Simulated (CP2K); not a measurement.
# SiN2H5OF (SMILES N[Si](N)(O)F) at AM1

What is the energy change on altering one bond length of SiN2H5OF at AM1? 

The calculation is run with CP2K 2026.2.

2 further runs of the same task are left out: 2 set aside as unsound or not needed. Runs told in other sessions of the task aren't counted.

### 1 The system as given

The species is SiN2H5OF (10 atoms), meant as a singlet with charge 0. As SMILES, `N[Si](N)(O)F`. The coordinates come from a PBE0-D4/def2-TZVP relaxation. This is one conformer, not always the lowest.

Bond lengths: N1–Si2 1.685 Å, Si2–N3 1.695 Å, Si2–O4 1.637 Å, Si2–F5 1.605 Å, N1–H6 1.004 Å, N1–H7 1.005 Å, N3–H8 1.005 Å, N3–H9 1.005 Å, O4–H10 0.958 Å. Some angles: N1–Si2–N3 109.0°, N1–Si2–O4 103.8°, N1–Si2–F5 116.8°, N3–Si2–O4 119.6°, N3–Si2–F5 102.6°, O4–Si2–F5 105.7°, Si2–N1–H6 122.0°, Si2–N1–H7 121.9°, Si2–N3–H8 121.3°, Si2–N3–H9 121.7°.

### 2 A single-point energy at AM1

molecule.xyz

```xyz
10

N     -0.415800     1.495400    -0.024800
Si     0.063400    -0.096400    -0.298300
N     -0.488700    -1.065100     0.977800
O      1.671000     0.022600    -0.585100
F     -0.553900    -0.827100    -1.586600
H     -1.328300     1.723100     0.327300
H      0.046600     2.272000    -0.464100
H     -0.741200    -2.027100     0.831100
H     -0.238900    -0.873700     1.932500
H      2.068800    -0.674900    -1.106900
```

qs.inp

```
&GLOBAL
  PROJECT_NAME qs
  RUN_TYPE ENERGY
  PRINT_LEVEL MEDIUM
&END GLOBAL

&FORCE_EVAL
  METHOD Quickstep
  &DFT
    CHARGE 0
    MULTIPLICITY 1
    &QS
      METHOD AM1
      EPS_DEFAULT 1.0E-10
      &SE
        &COULOMB
          CUTOFF [angstrom] 50
          RC_RANGE [angstrom] 0
        &END COULOMB
        &EXCHANGE
          CUTOFF [angstrom] 50
          RC_RANGE [angstrom] 0
        &END EXCHANGE
      &END SE
    &END QS
    &POISSON
      PERIODIC NONE
      POISSON_SOLVER ANALYTIC
    &END POISSON
    &SCF
      SCF_GUESS ATOMIC
      EPS_SCF 1.0E-07
      MAX_SCF 80
      ADDED_MOS 8
      &DIAGONALIZATION
        ALGORITHM STANDARD
      &END DIAGONALIZATION
      &MIXING
        METHOD DIRECT_P_MIXING
        ALPHA 0.4
      &END MIXING
    &END SCF
    &PRINT
      &MOMENTS
        PERIODIC F
        REFERENCE COM
        MAX_MOMENT 1
      &END MOMENTS
      &MO ON
        ENERGIES T
        OCCUPATION_NUMBERS T
        NDIGITS 6
        &EACH
          QS_SCF 0
        &END EACH
        ADD_LAST NUMERIC
      &END MO
      &HIRSHFELD OFF
      &END HIRSHFELD
    &END PRINT
  &END DFT
  &SUBSYS
    &CELL
      ABC [angstrom] 13.4 14.3 13.5
      PERIODIC NONE
    &END CELL
    &TOPOLOGY
      COORD_FILE_NAME molecule.xyz
      COORD_FILE_FORMAT XYZ
      &CENTER_COORDINATES
      &END CENTER_COORDINATES
    &END TOPOLOGY
  &END SUBSYS
&END FORCE_EVAL
```

Command:

```
OMP_NUM_THREADS=1 cp2k.psmp -i qs.inp > qs.out 2>&1
```

Standard output:

```text
CP2K| version string:                                       CP2K version 2026.2
[...]
 GLOBAL| Method name                                                        CP2K
[...]
 GLOBAL| Run type                                                         ENERGY
[...]
                             - Atoms:                                         10
[...]
                             - Spherical basis functions:                     25
[...]
 Number of electrons:                                                         32
[...]
     1 P_Mix/Diag. 0.40E+00    0.0     0.80775718       -43.4850663265 -4.35E+01
[...]
    17 DIIS/Diag.  0.80E-07    0.0     0.00000009       -50.6294181616 -7.89E-13
  *** SCF run converged in    17 steps ***
  Core-core repulsion energy [eV]:                           2480.32722479954100
  Core Hamiltonian energy [eV]:                             -2343.89503569950057
  Two-electron integral energy [eV]:                        -3028.25744225752305
  Electronic energy [eV]:                                   -3858.02375682826187
  Total energy [eV]:                                        -1377.69653202872109
  Atomic reference energy [eV]:                              1368.38863991204676
  Heat of formation [kcal/mol]:                              -214.64510837701627
[...]
 SE_DIPOLE| Moment [Debye]          0.09363074       0.51582247      -0.73959944
 SE_DIPOLE| Derivative [a.u.]       0.00000000       0.00000000       0.00000000
 ENERGY| Total FORCE_EVAL ( QS ) energy [hartree]            -50.629418161575039
[...]
```

Run time: 0.42 s. Hardware: 1 thread of Arm Neoverse N1, shared host; peak memory 0.14 GiB.

### 3 The distorted shape

molecule.xyz

```xyz
10

N     -0.893180     2.332434     0.601386
Si    -0.413980     0.740634     0.327886
N     -0.966080    -0.228066     1.603986
O      1.193620     0.859634     0.041086
F     -1.031280     0.009934    -0.960414
H     -1.805680     2.560134     0.953486
H     -0.430780     3.109034     0.162086
H     -1.218580    -1.190066     1.457286
H     -0.716280    -0.036666     2.558686
H      2.068800    -0.674900    -1.106900
```

mol.inp

```
&global
   project_name mol
   run_type ENERGY
   print_level MEDIUM
&end global

&force_eval
   method QS
   &dft
      charge 0
      multiplicity 1
      &qs
         method AM1
         eps_default 1.0E-10
         &se
            &coulomb
               cutoff [angstrom] 50
               rc_range [angstrom] 0
            &end coulomb
            &exchange
               cutoff [angstrom] 50
               rc_range [angstrom] 0
            &end exchange
         &end se
      &end qs
      &poisson
         periodic NONE
         poisson_solver ANALYTIC
      &end poisson
      &scf
         scf_guess ATOMIC
         eps_scf 1.0E-07
         max_scf 80
         added_mos 8
         &diagonalization
            algorithm STANDARD
         &end diagonalization
         &mixing
            method DIRECT_P_MIXING
            alpha 0.4
         &end mixing
      &end scf
      &print
         &moments
            periodic F
            reference COM
            max_moment 1
         &end moments
         &mo ON
            energies T
            occupation_numbers T
            ndigits 6
            &each
               qs_scf 0
            &end each
            add_last NUMERIC
         &end mo
         &hirshfeld OFF
         &end hirshfeld
      &end print
   &end dft
   &subsys
      &cell
         abc [angstrom] 13.9 14.3 13.7
         periodic NONE
      &end cell
      &topology
         coord_file_name molecule.xyz
         coord_file_format XYZ
         &center_coordinates
         &end center_coordinates
      &end topology
   &end subsys
&end force_eval
```

Command:

```
OMP_NUM_THREADS=1 cp2k.psmp mol.inp > mol.out
```

Standard output:

```text
CP2K| version string:                                       CP2K version 2026.2
[...]
 GLOBAL| Method name                                                        CP2K
[...]
 GLOBAL| Run type                                                         ENERGY
[...]
                             - Atoms:                                         10
[...]
                             - Spherical basis functions:                     25
[...]
 Number of electrons:                                                         32
[...]
     1 P_Mix/Diag. 0.40E+00    0.0     0.96181660       -43.7492670903 -4.37E+01
[...]
    30 DIIS/Diag.  0.11E-06    0.0     0.00000005       -50.3981600338 -4.97E-14
  *** SCF run converged in    30 steps ***
  Core-core repulsion energy [eV]:                           2427.33419294887563
  Core Hamiltonian energy [eV]:                             -2340.09973588431694
  Two-electron integral energy [eV]:                        -2917.27627081955325
  Electronic energy [eV]:                                   -3798.73787129409357
  Total energy [eV]:                                        -1371.40367834521771
  Atomic reference energy [eV]:                              1368.38863991204676
  Heat of formation [kcal/mol]:                               -69.52844351187706
[...]
 SE_DIPOLE| Moment [Debye]         -1.94855693       2.46707881       0.99506842
 SE_DIPOLE| Derivative [a.u.]       0.00000000       0.00000000       0.00000000
 ENERGY| Total FORCE_EVAL ( QS ) energy [hartree]            -50.398160033848939
[...]
```

Run time: 0.46 s. Hardware: 1 thread of Arm Neoverse N1, shared host; peak memory 0.14 GiB.

### 4 Outcome

At AM1:

| quantity | value |
| --- | --- |
| first shape: total energy | -50.62942 Eh |
| first shape: dipole moment | 0.91 D |
| first shape: HOMO energy | -10.11 eV |
| first shape: LUMO energy | 2.23 eV |
| first shape: HOMO–LUMO gap | 12.34 eV |
| first shape: heat of formation | -214.6 kcal/mol |
| distorted shape: total energy | -50.39816 Eh |
| distorted shape: dipole moment | 3.30 D |
| distorted shape: HOMO energy | -9.54 eV |
| distorted shape: LUMO energy | -2.62 eV |
| distorted shape: HOMO–LUMO gap | 6.91 eV |
| distorted shape: heat of formation | -69.5 kcal/mol |
| energy change with the O4–H10 bond stretched from 0.958 to 2.107 Å | 6.293 eV |

One bond (distorted shape) is far stretched, which a spin-restricted single reference describes badly. With the O4–H10 bond stretched from 0.958 to 2.107 Å the energy rises by 6.29 eV (607 kJ/mol). The first shape isn't relaxed at this level, so the change isn't measured from a minimum. A restricted reference can't describe the breaking bond well at this length.
